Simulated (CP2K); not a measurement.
# CH5BN2 (SMILES B1NCN1): AM1

Aim: the vertical ionisation energy of CH5BN2 at AM1, from 2 runs. 

Program for the calculation: CP2K 2026.2.

2 further runs of the same task are left out: 1 that didn't finish, 1 set aside as unsound or not needed.

### Step 1. The molecule

The species is CH5BN2 (9 atoms), meant as a singlet with charge 0. SMILES: `B1NCN1`. The coordinates come from a PBE0-D4/def2-TZVP relaxation.

Bond lengths: B1–N2 1.430 Å, N2–C3 1.458 Å, B1–N4 1.430 Å, C3–N4 1.458 Å, B1–H5 1.191 Å, N2–H6 1.003 Å, C3–H7 1.097 Å, C3–H8 1.097 Å, N4–H9 1.003 Å. Some angles: B1–N2–C3 88.7°, N2–B1–N4 92.5°, N2–C3–N4 90.2°, B1–N4–C3 88.7°, B1–N2–H6 135.4°, C3–N2–H6 124.3°, N2–B1–H5 133.7°, N4–B1–H5 133.8°, N2–C3–H7 113.7°, N2–C3–H8 114.4°.

### Step 2. Energy and forces at AM1

gas.inp

```
&GLOBAL
  PROJECT_NAME gas
  RUN_TYPE ENERGY_FORCE
  PRINT_LEVEL MEDIUM
&END GLOBAL
&FORCE_EVAL
  METHOD QUICKSTEP
  &DFT
    &QS
      METHOD AM1
      EPS_DEFAULT 1.0E-10
      &SE
        &COULOMB
          CUTOFF [angstrom] 50
          RC_RANGE [angstrom] 0
        &END COULOMB
        &EXCHANGE
          CUTOFF [angstrom] 50
          RC_RANGE [angstrom] 0
        &END EXCHANGE
      &END SE
    &END QS
    &POISSON
      PERIODIC NONE
      POISSON_SOLVER ANALYTIC
    &END POISSON
    &SCF
      SCF_GUESS ATOMIC
      EPS_SCF 1.0E-07
      MAX_SCF 150
      &DIAGONALIZATION
        ALGORITHM STANDARD
      &END DIAGONALIZATION
      &MIXING
        METHOD DIRECT_P_MIXING
        ALPHA 0.4
      &END MIXING
    &END SCF
    &PRINT
      &MOMENTS
        PERIODIC F
        REFERENCE COM
        MAX_MOMENT 1
      &END MOMENTS
      &MO ON
        ENERGIES T
        OCCUPATION_NUMBERS T
        NDIGITS 6
        &EACH
          QS_SCF 0
        &END EACH
        ADD_LAST NUMERIC
      &END MO
      &HIRSHFELD OFF
      &END HIRSHFELD
    &END PRINT
  &END DFT
  &SUBSYS
    &CELL
      ABC 19.4 19.6 18.1
      PERIODIC NONE
    &END CELL
    &COORD
      B      9.178550    10.631400     8.443800
      N     10.480550    10.077700     8.237100
      C     10.146750     9.025200     9.190000
      N      8.825150     9.611400     9.381500
      H      8.607050    11.579500     8.003400
      H     11.403150    10.449600     8.106500
      H     10.136650     8.020500     8.750900
      H     10.763550     9.023500    10.096600
      H      7.996850     9.083200     9.585000
    &END COORD
  &END SUBSYS
  &PRINT
    &FORCES ON
    &END FORCES
  &END PRINT
&END FORCE_EVAL
```

Started as:

```sh
$ OMP_NUM_THREADS=1 cp2k.psmp -i gas.inp -o gas.out
```

The program printed:

```text
CP2K| version string:                                       CP2K version 2026.2
[...]
 GLOBAL| Method name                                                        CP2K
[...]
 GLOBAL| Run type                                                   ENERGY_FORCE
[...]
                             - Atoms:                                          9
[...]
                             - Spherical basis functions:                     21
[...]
 Number of electrons:                                                         22
[...]
     1 P_Mix/Diag. 0.40E+00    0.0     0.73308765       -18.1766920411 -1.82E+01
[...]
    17 DIIS/Diag.  0.10E-06    0.0     0.00000009       -25.0006599610 -1.99E-13
  *** SCF run converged in    17 steps ***
  Core-core repulsion energy [eV]:                           1407.42303504037068
  Core Hamiltonian energy [eV]:                             -1082.12153049383664
  Two-electron integral energy [eV]:                        -2011.20811882547150
  Electronic energy [eV]:                                   -2087.72558990657262
  Total energy [eV]:                                         -680.30255486620183
  Atomic reference energy [eV]:                               680.72274834738607
  Heat of formation [kcal/mol]:                                 9.68989263923011
[...]
 SE_DIPOLE| Moment [Debye]         -0.37894496       0.62849250      -0.29268456
 SE_DIPOLE| Derivative [a.u.]       0.00000000       0.00000000       0.00000000
 ENERGY| Total FORCE_EVAL ( QS ) energy [hartree]            -25.000659961007187
 FORCES| Atomic forces [hartree/bohr]
 FORCES|   Atom     x               y               z               |f|
 FORCES|      1  2.33365353E-03 -3.88766309E-03  1.81574430E-03   4.88434135E-03
 FORCES|      2  2.27513547E-03  7.07936438E-03 -4.42624895E-03   8.65363052E-03
 FORCES|      3 -3.78436410E-03  6.32912537E-03 -2.96331507E-03   7.94735653E-03
 FORCES|      4 -8.23827170E-03  2.83044359E-03 -1.46970309E-04   8.71218295E-03
 FORCES|      5  1.49831667E-03 -2.48972071E-03  1.15571119E-03   3.12719210E-03
 FORCES|      6 -2.32342310E-02 -4.00042882E-03  5.30374246E-03   2.41653183E-02
 FORCES|      7  1.45856657E-03 -1.82217113E-02 -8.14997511E-03   2.00145016E-02
 FORCES|      8  1.02238824E-02 -1.16652502E-03  1.71489318E-02   1.99993603E-02
 FORCES|      9  1.74673122E-02  1.35271156E-02 -9.73762026E-03   2.41435520E-02
 FORCES| Sum     1.27675648E-15  7.49400542E-16  2.77555756E-16
 FORCES| Total atomic force                                       1.50623553E-15
[...]
```

It took 0.45 s on 1 thread of Arm Neoverse N1, shared host; peak memory 0.13 GiB.

### Step 3. The doublet cation, same level

job.inp

```
&GLOBAL
   PROJECT_NAME job
   RUN_TYPE ENERGY_FORCE
   PRINT_LEVEL MEDIUM
&END GLOBAL

&FORCE_EVAL
   METHOD QS
   &DFT
      CHARGE 1
      MULTIPLICITY 2
      UKS T
      &QS
         METHOD AM1
         EPS_DEFAULT 1.0E-10
         &SE
            &COULOMB
               CUTOFF [angstrom] 50
               RC_RANGE [angstrom] 0
            &END COULOMB
            &EXCHANGE
               CUTOFF [angstrom] 50
               RC_RANGE [angstrom] 0
            &END EXCHANGE
         &END SE
      &END QS
      &POISSON
         PERIODIC NONE
         POISSON_SOLVER ANALYTIC
      &END POISSON
      &SCF
         SCF_GUESS ATOMIC
         EPS_SCF 1.0E-07
         MAX_SCF 30
         &OT ON
            MINIMIZER DIIS
            PRECONDITIONER FULL_ALL
         &END OT
         &OUTER_SCF
            EPS_SCF 1.0E-07
            MAX_SCF 10
         &END OUTER_SCF
      &END SCF
      &PRINT
         &MOMENTS
            PERIODIC F
            REFERENCE COM
            MAX_MOMENT 1
         &END MOMENTS
         &MO_CUBES
            NLUMO 5
            NHOMO -1
            WRITE_CUBE F
         &END MO_CUBES
         &HIRSHFELD OFF
         &END HIRSHFELD
      &END PRINT
   &END DFT
   &SUBSYS
      &CELL
         ABC [angstrom] 19.4 19.6 18.1
         PERIODIC NONE
      &END CELL
      &COORD
         B      9.178550    10.631400     8.443800
         N     10.480550    10.077700     8.237100
         C     10.146750     9.025200     9.190000
         N      8.825150     9.611400     9.381500
         H      8.607050    11.579500     8.003400
         H     11.403150    10.449600     8.106500
         H     10.136650     8.020500     8.750900
         H     10.763550     9.023500    10.096600
         H      7.996850     9.083200     9.585000
      &END COORD
   &END SUBSYS
   &PRINT
      &FORCES ON
      &END FORCES
   &END PRINT
&END FORCE_EVAL
```

Started as:

```sh
$ OMP_NUM_THREADS=1 cp2k.psmp -i job.inp -o job.out
```

The program printed:

```text
CP2K| version string:                                       CP2K version 2026.2
[...]
 GLOBAL| Method name                                                        CP2K
[...]
 GLOBAL| Run type                                                   ENERGY_FORCE
[...]
                             - Atoms:                                          9
[...]
                             - Spherical basis functions:                     21
[...]
 Number of electrons:                                                         11
[...]
     1 OT DIIS     0.15E+00    0.0     0.21166502       -19.6692602460 -1.97E+01
[...]
    21 OT DIIS     0.15E+00    0.0     0.00000008       -24.6636767320 -3.69E-12
  *** SCF run converged in    21 steps ***
  Core-core repulsion energy [eV]:                           1407.42303504037068
  Core Hamiltonian energy [eV]:                             -1047.47623214251553
  Two-electron integral energy [eV]:                        -2062.15915553505374
  Electronic energy [eV]:                                   -2078.55580991004217
  Total energy [eV]:                                         -671.13277486967172
  Atomic reference energy [eV]:                               680.72274834738607
  Heat of formation [kcal/mol]:                               221.15005961115315
[...]
 SE_DIPOLE| Moment [Debye]         -1.92703210       0.22396838       1.05666109
 SE_DIPOLE| Derivative [a.u.]       0.00000000       0.00000000       0.00000000
 *** WARNING in qs_scf_post_se.F:140 :: Printing of MO cube files not ***
 *** implemented for Semi-Empirical method.                           ***
 ENERGY| Total FORCE_EVAL ( QS ) energy [hartree]            -24.663676732044706
 FORCES| Atomic forces [hartree/bohr]
 FORCES|   Atom     x               y               z               |f|
 FORCES|      1 -8.97063565E-02  1.06017380E-02  2.08602990E-02   9.27080326E-02
 FORCES|      2  6.02178535E-02 -1.32755155E-02  2.13732014E-02   6.52628756E-02
 FORCES|      3 -5.30751328E-03 -8.42588254E-03 -2.71100905E-03   1.03205990E-02
 FORCES|      4  6.67642324E-03  2.18760923E-02 -3.75710394E-02   4.39854640E-02
 FORCES|      5  2.81330265E-03  3.00687332E-03 -9.00878275E-04   4.21515606E-03
 FORCES|      6 -5.42104983E-03 -3.69785253E-03 -1.21471348E-02   1.38063311E-02
 FORCES|      7  4.20425152E-03 -2.35224186E-02 -1.05916437E-02   2.61373837E-02
 FORCES|      8  1.67478097E-02  1.87619373E-04  1.96528974E-02   2.58217100E-02
 FORCES|      9  9.77527891E-03  1.32493462E-02  2.03530744E-03   1.65904711E-02
 FORCES| Sum     4.16333634E-16  5.82867088E-16 -4.44089210E-16
 FORCES| Total atomic force                                       8.42782869E-16
[...]
```

It took 1.6 s on 1 thread of Arm Neoverse N1, shared host; peak memory 0.14 GiB.

### Step 4. What came out

Level: AM1.

| quantity | value |
| --- | --- |
| singlet CH5BN2: total energy | -25.00066 Eh |
| singlet CH5BN2: dipole moment | 0.79 D |
| singlet CH5BN2: HOMO energy | -9.85 eV |
| singlet CH5BN2: heat of formation at this unrelaxed shape | 9.7 kcal/mol |
| singlet CH5BN2: largest force on an atom | 1.243 eV/Å |
| doublet cation: total energy | -24.66368 Eh |
| doublet cation: heat of formation at this unrelaxed shape | 221.2 kcal/mol |
| doublet cation: largest force on an atom | 4.767 eV/Å |
| vertical ionisation energy (to the doublet cation) | 9.170 eV |

**Reading.** Removing an electron at fixed nuclei costs 9.17 eV (211 kcal/mol). The largest force (singlet CH5BN2) is 1.24 eV/Å: the shape isn't a stationary point for this species at this level.
